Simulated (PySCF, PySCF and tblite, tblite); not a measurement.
**C5H7FO: conformers and averaged spectra**

Aim: find the conformers of C5H7FO (`FCC1=COCC1`), weigh them, and average their properties.

Programs: PySCF 2.14.0 with density-fitted response routines of our own, and tblite 0.8.0. All values are computed, except where a source is named. Atoms count from 0 throughout.

## (1) The molecule as given

14 atoms, charge 0, multiplicity 1; geometry from: MMFF94s geometry.

Bonds of the start (Å): C1–C2 1.47, C1–H7 1.11, C1–H8 1.09, C2–C3 1.34, C2–C6 1.48, C3–H9 1.07, C3–O4 1.38, C5–C6 1.53, C5–H10 1.09, C5–H11 1.09, C6–H12 1.11, C6–H13 1.10, F0–C1 1.36, O4–C5 1.45.

## (2) GFN2-xTB relaxation, conformer 1

What the job is given:

```
{"job": {"xc": "GFN2-xTB", "basis": "xTB", "kind": "relax"}, "charge": 0, "multiplicity": 1}
F      2.323200    -0.611300    -1.082900
C      1.931700     0.148100    -0.022800
C      0.470500     0.249400     0.044300
C     -0.294300     1.352100     0.087700
O     -1.655400     1.138600     0.164600
C     -1.804000    -0.281400    -0.059100
C     -0.422700    -0.931200     0.059600
H      2.327100    -0.337000     0.893200
H      2.419700     1.119800    -0.108400
H      0.004100     2.377800     0.130100
H     -2.507100    -0.684300     0.677000
H     -2.227100    -0.435800    -1.054500
H     -0.330000    -1.479700     1.016900
H     -0.236400    -1.625600    -0.767900
```

Command:

```console
OMP_NUM_THREADS=1 python ens_run.py task.json out
```

This one command runs the whole study; its stages follow in the order run.

Standard output:

```text
step      E/eV     max force
  0    -627.22927    1.604
  1    -627.28419    0.949
  2    -627.29528    0.525
  3    -627.30137    0.223
  4    -627.30685    0.139
  5    -627.30861    0.107
  6    -627.31036    0.096
  7    -627.31143    0.073
  8    -627.31227    0.065
  9    -627.31272    0.042
 10    -627.31304    0.043
 11    -627.31333    0.053
 12    -627.31369    0.057
 13    -627.31414    0.048
 14    -627.31464    0.055
 15    -627.31518    0.063
 16    -627.31583    0.075
 17    -627.31665    0.088
 18    -627.31754    0.080
 19    -627.31830    0.061
 20    -627.31884    0.063
 21    -627.31933    0.064
 22    -627.31994    0.058
 23    -627.32065    0.075
 24    -627.32131    0.068
 25    -627.32189    0.056
 26    -627.32245    0.062
 27    -627.32298    0.058
 28    -627.32355    0.074
 29    -627.32423    0.079
 30    -627.32505    0.087
 31    -627.32604    0.080
 32    -627.32708    0.080
 33    -627.32788    0.067
 34    -627.32833    0.045
 35    -627.32859    0.056
 36    -627.32875    0.041
 37    -627.32895    0.029
 38    -627.32895    0.029
 39    -627.32899    0.022
 40    -627.32910    0.018
 41    -627.32914    0.021
 42    -627.32921    0.020
 43    -627.32926    0.026
 44    -627.32930    0.019
 45    -627.32934    0.014
 46    -627.32936    0.012
 47    -627.32938    0.012
 48    -627.32940    0.014
 49    -627.32942    0.016
 50    -627.32944    0.009
 51    -627.32945    0.008
 52    -627.32946    0.008
 53    -627.32947    0.009
 54    -627.32948    0.009
 55    -627.32949    0.011
 56    -627.32951    0.011
 57    -627.32953    0.011
 58    -627.32955    0.012
 59    -627.32957    0.011
 60    -627.32960    0.014
 61    -627.32962    0.014
 62    -627.32964    0.011
 63    -627.32965    0.009
 64    -627.32967    0.012
 65    -627.32969    0.015
 66    -627.32972    0.015
 67    -627.32974    0.011
 68    -627.32975    0.011
 69    -627.32977    0.016
 70    -627.32979    0.015
 71    -627.32981    0.012
 72    -627.32983    0.013
 73    -627.32986    0.013
 74    -627.32988    0.019
 75    -627.32991    0.018
 76    -627.32993    0.012
 77    -627.32994    0.008
 78    -627.32995    0.005
 79    -627.32995    0.005
 80    -627.32995    0.003
```

Relaxing gained 0.101 eV and moved the atoms by 0.17 Å on average (rms).

GFN2-xTB relaxation, conformer 2:

What the job is given:

```
{"job": {"xc": "GFN2-xTB", "basis": "xTB", "kind": "relax"}, "charge": 0, "multiplicity": 1}
F      2.692200    -0.347300    -1.132400
C      1.927900     0.018700    -0.064000
C      0.493700    -0.078700    -0.350000
C     -0.110800    -0.446300    -1.487800
O     -1.487700    -0.465800    -1.462500
C     -1.834400     0.122700    -0.199800
C     -0.560000     0.240400     0.643800
H      2.205700    -0.647500     0.775300
H      2.214500     1.034400     0.216100
H      0.340600    -0.781500    -2.396400
H     -2.272200     1.108300    -0.386400
H     -2.589400    -0.503400     0.292900
H     -0.464200     1.240700     1.084900
H     -0.556500    -0.495200     1.459400
```

Standard output:

```text
step      E/eV     max force
  0    -627.25163    1.532
  1    -627.28974    0.929
  2    -627.29935    0.443
  3    -627.30431    0.219
  4    -627.30859    0.132
  5    -627.30991    0.105
  6    -627.31132    0.110
  7    -627.31214    0.073
  8    -627.31277    0.064
  9    -627.31306    0.036
 10    -627.31306    0.036
 11    -627.31316    0.029
 12    -627.31338    0.033
 13    -627.31350    0.035
 14    -627.31374    0.047
 15    -627.31398    0.045
 16    -627.31417    0.044
 17    -627.31444    0.047
 18    -627.31481    0.047
 19    -627.31521    0.054
 20    -627.31550    0.036
 21    -627.31570    0.032
 22    -627.31591    0.038
 23    -627.31615    0.040
 24    -627.31638    0.042
 25    -627.31656    0.033
 26    -627.31674    0.037
 27    -627.31695    0.041
 28    -627.31720    0.051
 29    -627.31751    0.058
 30    -627.31790    0.059
 31    -627.31840    0.066
 32    -627.31893    0.066
 33    -627.31930    0.048
 34    -627.31960    0.046
 35    -627.31985    0.048
 36    -627.32004    0.039
 37    -627.32022    0.029
 38    -627.32036    0.032
 39    -627.32046    0.026
 40    -627.32054    0.025
 41    -627.32059    0.017
 42    -627.32062    0.011
 43    -627.32063    0.011
 44    -627.32065    0.012
 45    -627.32067    0.012
 46    -627.32069    0.012
 47    -627.32071    0.012
 48    -627.32073    0.009
 49    -627.32073    0.008
 50    -627.32074    0.006
 51    -627.32074    0.004
```

Relaxing gained 0.069 eV and moved the atoms by 0.11 Å on average (rms).

## (3) Shieldings, conformer 1: PBE0/pcSseg-1 in benzene

What the job is given:

```
{"job": {"xc": "PBE0", "basis": "pcSseg-1", "solvent": "benzene", "kind": "nmr", "pop": true}, "charge": 0, "multiplicity": 1}
F      2.420467    -0.365912    -1.140476
C      1.949282     0.149072     0.055243
C      0.468272     0.250764     0.040010
C     -0.283590     1.346495    -0.014457
O     -1.618063     1.127006    -0.024402
C     -1.828556    -0.290099    -0.015798
C     -0.441868    -0.955779     0.044414
H      2.298653    -0.540105     0.833009
H      2.415830     1.130927     0.175957
H      0.009226     2.380724    -0.033964
H     -2.450103    -0.529432     0.851552
H     -2.378725    -0.552215    -0.924013
H     -0.308348    -1.554106     0.948423
H     -0.253155    -1.597813    -0.817661
```

Standard output:

```text
coarse grid: 11944 points
cycle   1  E = -369.2040028083  dE =  1.050e+00  |g| = 6.279e-01  |ddm| = 3.361e+00
cycle   2  E = -369.1520301583  dE =  5.197e-02  |g| = 8.653e-01  |ddm| = 1.049e+00
cycle   3  E = -369.2707548050  dE = -1.187e-01  |g| = 9.572e-02  |ddm| = 6.381e-01
cycle   4  E = -369.2720382599  dE = -1.283e-03  |g| = 5.531e-02  |ddm| = 1.124e-01
cycle   5  E = -369.2727097232  dE = -6.715e-04  |g| = 1.116e-02  |ddm| = 5.227e-02
cycle   6  E = -369.2727353819  dE = -2.566e-05  |g| = 3.747e-03  |ddm| = 1.251e-02
cycle   7  E = -369.2727386680  dE = -3.286e-06  |g| = 4.614e-04  |ddm| = 3.514e-03
final grid: 116456 points
cycle   8  E = -369.3314423471  dE = -2.882e-05  |g| = 1.175e-02  |ddm| = 3.044e-02
cycle   9  E = -369.3314047258  dE =  3.762e-05  |g| = 1.859e-02  |ddm| = 2.004e-02
cycle  10  E = -369.3314681633  dE = -6.344e-05  |g| = 2.025e-03  |ddm| = 1.328e-02
cycle  11  E = -369.3314691039  dE = -9.406e-07  |g| = 3.225e-04  |ddm| = 1.832e-03
cycle  12  E = -369.3314691222  dE = -1.830e-08  |g| = 1.416e-04  |ddm| = 3.776e-04
cycle  13  E = -369.3314691266  dE = -4.426e-09  |g| = 2.345e-05  |ddm| = 1.248e-04
cycle  14  E = -369.3314691267  dE = -1.057e-10  |g| = 9.339e-06  |ddm| = 2.433e-05
converged SCF energy = -369.3314691267

GIAO shielding tensors (ppm)
atom      isotropic    diamagn.    paramagn.     s11        s22        s33       span
  0 F      411.466     473.012     -61.545    373.669    409.829    450.901     77.233
  1 C      106.361     236.298    -129.938     67.725     87.874    163.483     95.758
  2 C       71.521     263.724    -192.203    -23.103    104.158    133.507    156.610
  3 C       31.506     250.752    -219.247    -58.551     63.537     89.531    148.082
  4 O      202.964     397.134    -194.170    130.643    189.192    289.057    158.414
  5 C      114.139     245.471    -131.331     70.179    102.070    170.169     99.991
  6 C      152.164     247.934     -95.770    124.296    160.354    171.840     47.544
  7 H       26.417      27.473      -1.056     22.257     26.698     30.298      8.040
  8 H       26.286      27.557      -1.271     21.681     27.089     30.087      8.406
  9 H       25.155      31.008      -5.852     23.345     24.535     27.586      4.241
 10 H       26.977      28.560      -1.584     22.432     26.509     31.989      9.557
 11 H       26.988      28.626      -1.637     22.466     26.587     31.911      9.444
 12 H       28.880      30.347      -1.468     24.747     27.156     34.736      9.990
 13 H       28.447      30.256      -1.808     24.204     27.400     33.737      9.533
```

Run time: 13 s. Hardware: 1 thread of Intel Xeon 6975P-C, shared host.

Key values: HOMO -6.31 eV, LUMO 0.47 eV; dipole 1.81 D.

## (4) Shieldings, conformer 2: PBE0/pcSseg-1 in benzene

What the job is given:

```
{"job": {"xc": "PBE0", "basis": "pcSseg-1", "solvent": "benzene", "kind": "nmr", "pop": false}, "charge": 0, "multiplicity": 1}
F      2.699944    -0.421700    -1.115293
C      1.942489    -0.031152    -0.040703
C      0.489766    -0.068253    -0.362552
C     -0.100878    -0.407960    -1.502295
O     -1.456669    -0.341737    -1.483883
C     -1.854643     0.094622    -0.182053
C     -0.571560     0.301478     0.645308
H      2.185584    -0.713861     0.784775
H      2.267805     0.983835     0.225227
H      0.335645    -0.726480    -2.430371
H     -2.429712     1.017907    -0.298021
H     -2.507671    -0.672241     0.244588
H     -0.463105     1.333228     0.985961
H     -0.537673    -0.348161     1.522361
```

Standard output:

```text
coarse grid: 11944 points
cycle   1  E = -369.2006518845  dE =  1.063e+00  |g| = 6.241e-01  |ddm| = 3.369e+00
cycle   2  E = -369.1434814104  dE =  5.717e-02  |g| = 8.737e-01  |ddm| = 1.156e+00
cycle   3  E = -369.2659572666  dE = -1.225e-01  |g| = 1.157e-01  |ddm| = 7.258e-01
cycle   4  E = -369.2681922919  dE = -2.235e-03  |g| = 5.651e-02  |ddm| = 1.315e-01
cycle   5  E = -369.2689118524  dE = -7.196e-04  |g| = 9.659e-03  |ddm| = 5.304e-02
cycle   6  E = -369.2689310311  dE = -1.918e-05  |g| = 3.807e-03  |ddm| = 1.072e-02
cycle   7  E = -369.2689343419  dE = -3.311e-06  |g| = 5.369e-04  |ddm| = 3.475e-03
final grid: 116456 points
cycle   8  E = -369.3286864451  dE = -2.939e-05  |g| = 1.172e-02  |ddm| = 2.699e-02
cycle   9  E = -369.3286523065  dE =  3.414e-05  |g| = 1.812e-02  |ddm| = 2.000e-02
cycle  10  E = -369.3287121930  dE = -5.989e-05  |g| = 2.039e-03  |ddm| = 1.316e-02
cycle  11  E = -369.3287131392  dE = -9.461e-07  |g| = 3.132e-04  |ddm| = 1.929e-03
cycle  12  E = -369.3287131574  dE = -1.823e-08  |g| = 1.373e-04  |ddm| = 3.563e-04
cycle  13  E = -369.3287131618  dE = -4.390e-09  |g| = 2.361e-05  |ddm| = 1.268e-04
cycle  14  E = -369.3287131619  dE = -9.106e-11  |g| = 1.028e-05  |ddm| = 2.349e-05
converged SCF energy = -369.3287131619

GIAO shielding tensors (ppm)
atom      isotropic    diamagn.    paramagn.     s11        s22        s33       span
  0 F      434.893     469.875     -34.982    416.400    421.862    466.418     50.019
  1 C      101.877     238.130    -136.253     70.167     80.894    154.570     84.403
  2 C       72.298     264.772    -192.474    -18.761    112.223    123.433    142.194
  3 C       38.889     249.183    -210.293    -48.480     68.565     96.583    145.064
  4 O      214.098     397.019    -182.921    144.397    195.391    302.507    158.111
  5 C      115.073     245.534    -130.461     71.902    103.240    170.075     98.173
  6 C      153.479     248.278     -94.799    128.491    160.114    171.831     43.341
  7 H       26.171      27.510      -1.340     21.883     26.950     29.679      7.796
  8 H       26.161      27.400      -1.239     21.885     26.917     29.680      7.795
  9 H       25.331      30.768      -5.437     22.802     25.359     27.831      5.029
 10 H       27.024      28.653      -1.629     22.483     26.445     32.144      9.661
 11 H       27.021      28.751      -1.730     22.487     26.438     32.138      9.651
 12 H       29.009      30.596      -1.587     24.974     27.062     34.990     10.016
 13 H       29.007      30.713      -1.706     24.978     27.055     34.989     10.011
```

Wall time 11 s (1 thread of Intel Xeon 6975P-C, shared host).

This run: HOMO -6.06 eV, LUMO 0.84 eV; dipole 2.99 D.

## (5) Couplings, conformer 1: B3LYP/pcJ-1+6-31G*

What the job is given:

```
{"job": {"xc": "B3LYP", "basis": {"default": "6-31G*", "H": "pcJ-1", "F": "pcJ-1"}, "nuclei": ["H", "F", "P", "Si", "B"], "kind": "j"}, "charge": 0, "multiplicity": 1}
F      2.420467    -0.365912    -1.140476
C      1.949282     0.149072     0.055243
C      0.468272     0.250764     0.040010
C     -0.283590     1.346495    -0.014457
O     -1.618063     1.127006    -0.024402
C     -1.828556    -0.290099    -0.015798
C     -0.441868    -0.955779     0.044414
H      2.298653    -0.540105     0.833009
H      2.415830     1.130927     0.175957
H      0.009226     2.380724    -0.033964
H     -2.450103    -0.529432     0.851552
H     -2.378725    -0.552215    -0.924013
H     -0.308348    -1.554106     0.948423
H     -0.253155    -1.597813    -0.817661
```

Standard output:

```text
coarse grid: 11944 points
cycle   1  E = -369.7316377139  dE =  1.011e+00  |g| = 6.970e-01  |ddm| = 3.340e+00
cycle   2  E = -369.6354981413  dE =  9.614e-02  |g| = 1.048e+00  |ddm| = 1.209e+00
cycle   3  E = -369.8157250021  dE = -1.802e-01  |g| = 1.373e-01  |ddm| = 7.714e-01
cycle   4  E = -369.8188742667  dE = -3.149e-03  |g| = 7.465e-02  |ddm| = 1.875e-01
cycle   5  E = -369.8201297143  dE = -1.255e-03  |g| = 1.760e-02  |ddm| = 7.765e-02
cycle   6  E = -369.8202023693  dE = -7.266e-05  |g| = 4.857e-03  |ddm| = 2.076e-02
cycle   7  E = -369.8202079985  dE = -5.629e-06  |g| = 7.421e-04  |ddm| = 5.229e-03
final grid: 116456 points
cycle   8  E = -369.7805612812  dE = -6.730e-05  |g| = 6.991e-03  |ddm| = 2.434e-02
cycle   9  E = -369.7805514120  dE =  9.869e-06  |g| = 1.010e-02  |ddm| = 1.343e-02
cycle  10  E = -369.7805715275  dE = -2.012e-05  |g| = 1.669e-03  |ddm| = 8.145e-03
cycle  11  E = -369.7805721115  dE = -5.840e-07  |g| = 4.192e-04  |ddm| = 1.775e-03
cycle  12  E = -369.7805721446  dE = -3.309e-08  |g| = 1.923e-04  |ddm| = 4.973e-04
cycle  13  E = -369.7805721517  dE = -7.133e-09  |g| = 2.353e-05  |ddm| = 1.593e-04
cycle  14  E = -369.7805721518  dE = -1.002e-10  |g| = 9.150e-06  |ddm| = 2.627e-05
converged SCF energy = -369.7805721518

Indirect spin-spin couplings (Hz)
  i      j    bonds     total        FC       PSO       DSO        SD
  0 F    7 H    2     56.634    51.595     9.849    -1.099    -3.713
  0 F    8 H    2     55.083    49.460    10.228    -1.146    -3.460
  0 F    9 H    4     -8.167    -7.242     0.767    -0.706    -0.986
  0 F   11 H    5      1.466     1.699     0.432    -0.535    -0.131
  0 F   12 H    4     -4.192    -4.546     1.191    -0.634    -0.203
  0 F   13 H    4     -5.610    -6.189    -0.040     0.684    -0.064
  7 H    8 H    2    -10.461    -9.838     1.580    -2.203         -
  7 H    9 H    4     -1.822    -1.374     0.881    -1.329         -
  7 H   11 H    5     -0.294     0.063     0.842    -1.199         -
  7 H   12 H    4     -1.040    -1.357    -0.810     1.128         -
  7 H   13 H    4     -1.190    -1.085     0.192    -0.297         -
  8 H   10 H    5     -0.232     0.154     0.819    -1.206         -
  8 H   11 H    5     -0.162     0.245     0.884    -1.291         -
  8 H   12 H    4     -0.822    -0.366     0.913    -1.369         -
  8 H   13 H    4     -1.145    -0.620     1.145    -1.670         -
  9 H   10 H    4     -0.914    -0.191     1.405    -2.129         -
  9 H   11 H    4     -0.948    -0.233     1.372    -2.087         -
  9 H   12 H    4     -3.143    -2.442     1.278    -1.980         -
  9 H   13 H    4     -3.322    -2.614     1.265    -1.972         -
 10 H   11 H    2    -10.541   -10.124     1.785    -2.202         -
 10 H   12 H    3     14.538    14.349    -0.271     0.461         -
 10 H   13 H    3      7.744     8.412     1.331    -2.000         -
 11 H   12 H    3      8.361     9.046     1.365    -2.050         -
 11 H   13 H    3     15.022    14.818    -0.310     0.514         -
 12 H   13 H    2    -14.918   -14.672     1.789    -2.035         -
```

Run time: 16 s. Hardware: 1 thread of Intel Xeon 6975P-C, shared host.

This run: HOMO -5.89 eV, LUMO 0.49 eV; dipole 1.71 D.

## (6) Couplings, conformer 2: B3LYP/pcJ-1+6-31G*

What the job is given:

```
{"job": {"xc": "B3LYP", "basis": {"default": "6-31G*", "H": "pcJ-1", "F": "pcJ-1"}, "nuclei": ["H", "F", "P", "Si", "B"], "kind": "j"}, "charge": 0, "multiplicity": 1}
F      2.699944    -0.421700    -1.115293
C      1.942489    -0.031152    -0.040703
C      0.489766    -0.068253    -0.362552
C     -0.100878    -0.407960    -1.502295
O     -1.456669    -0.341737    -1.483883
C     -1.854643     0.094622    -0.182053
C     -0.571560     0.301478     0.645308
H      2.185584    -0.713861     0.784775
H      2.267805     0.983835     0.225227
H      0.335645    -0.726480    -2.430371
H     -2.429712     1.017907    -0.298021
H     -2.507671    -0.672241     0.244588
H     -0.463105     1.333228     0.985961
H     -0.537673    -0.348161     1.522361
```

Standard output:

```text
coarse grid: 11944 points
cycle   1  E = -369.7274922120  dE =  1.024e+00  |g| = 6.943e-01  |ddm| = 3.353e+00
cycle   2  E = -369.6158313506  dE =  1.117e-01  |g| = 1.073e+00  |ddm| = 1.347e+00
cycle   3  E = -369.8092724708  dE = -1.934e-01  |g| = 1.708e-01  |ddm| = 9.135e-01
cycle   4  E = -369.8150858053  dE = -5.813e-03  |g| = 7.179e-02  |ddm| = 2.173e-01
cycle   5  E = -369.8162676919  dE = -1.182e-03  |g| = 1.617e-02  |ddm| = 7.406e-02
cycle   6  E = -369.8163292015  dE = -6.151e-05  |g| = 5.245e-03  |ddm| = 1.911e-02
cycle   7  E = -369.8163354747  dE = -6.273e-06  |g| = 1.023e-03  |ddm| = 5.255e-03
final grid: 116456 points
cycle   8  E = -369.7777039902  dE = -6.433e-05  |g| = 7.145e-03  |ddm| = 2.126e-02
cycle   9  E = -369.7776943504  dE =  9.640e-06  |g| = 1.019e-02  |ddm| = 1.348e-02
cycle  10  E = -369.7777147901  dE = -2.044e-05  |g| = 1.639e-03  |ddm| = 8.163e-03
cycle  11  E = -369.7777153458  dE = -5.557e-07  |g| = 4.181e-04  |ddm| = 1.835e-03
cycle  12  E = -369.7777153817  dE = -3.591e-08  |g| = 1.691e-04  |ddm| = 4.889e-04
cycle  13  E = -369.7777153879  dE = -6.252e-09  |g| = 2.218e-05  |ddm| = 1.562e-04
cycle  14  E = -369.7777153880  dE = -8.936e-11  |g| = 8.763e-06  |ddm| = 2.488e-05
converged SCF energy = -369.7777153880

Indirect spin-spin couplings (Hz)
  i      j    bonds     total        FC       PSO       DSO        SD
  0 F    7 H    2     52.131    46.105    10.679    -1.181    -3.471
  0 F    8 H    2     52.308    46.299    10.664    -1.181    -3.475
  0 F    9 H    4      1.133     0.845    -0.654     0.877     0.065
  0 F   10 H    5      0.729     1.008     0.738    -1.003    -0.014
  0 F   11 H    5      0.691     0.972     0.735    -1.000    -0.016
  0 F   12 H    4     -1.455    -1.100     0.568    -1.035     0.112
  0 F   13 H    4     -1.390    -1.044     0.574    -1.026     0.105
  7 H    8 H    2    -14.115   -13.585     1.538    -2.068         -
  7 H    9 H    4     -3.207    -2.778     0.922    -1.351         -
  7 H   10 H    5     -0.167     0.198     0.845    -1.210         -
  7 H   12 H    4     -2.256    -2.099     0.364    -0.520         -
  7 H   13 H    4     -2.109    -2.411    -0.728     1.029         -
  8 H    9 H    4     -3.230    -2.806     0.910    -1.335         -
  8 H   11 H    5     -0.165     0.201     0.848    -1.214         -
  8 H   12 H    4     -2.138    -2.432    -0.711     1.005         -
  8 H   13 H    4     -2.295    -2.130     0.380    -0.545         -
  9 H   10 H    4     -0.900    -0.188     1.368    -2.080         -
  9 H   11 H    4     -0.899    -0.187     1.368    -2.080         -
  9 H   12 H    4     -3.334    -2.629     1.262    -1.968         -
  9 H   13 H    4     -3.331    -2.627     1.260    -1.965         -
 10 H   11 H    2    -10.491   -10.077     1.783    -2.197         -
 10 H   12 H    3     14.669    14.471    -0.275     0.473         -
 10 H   13 H    3      7.824     8.503     1.363    -2.042         -
 11 H   12 H    3      7.740     8.416     1.360    -2.036         -
 11 H   13 H    3     14.675    14.478    -0.274     0.471         -
 12 H   13 H    2    -14.466   -14.212     1.853    -2.107         -
```

It took 17 s on 1 thread of Intel Xeon 6975P-C, shared host.

Key values: HOMO -5.63 eV, LUMO 0.84 eV; dipole 2.55 D.

(Continued in part 2 of 2.)
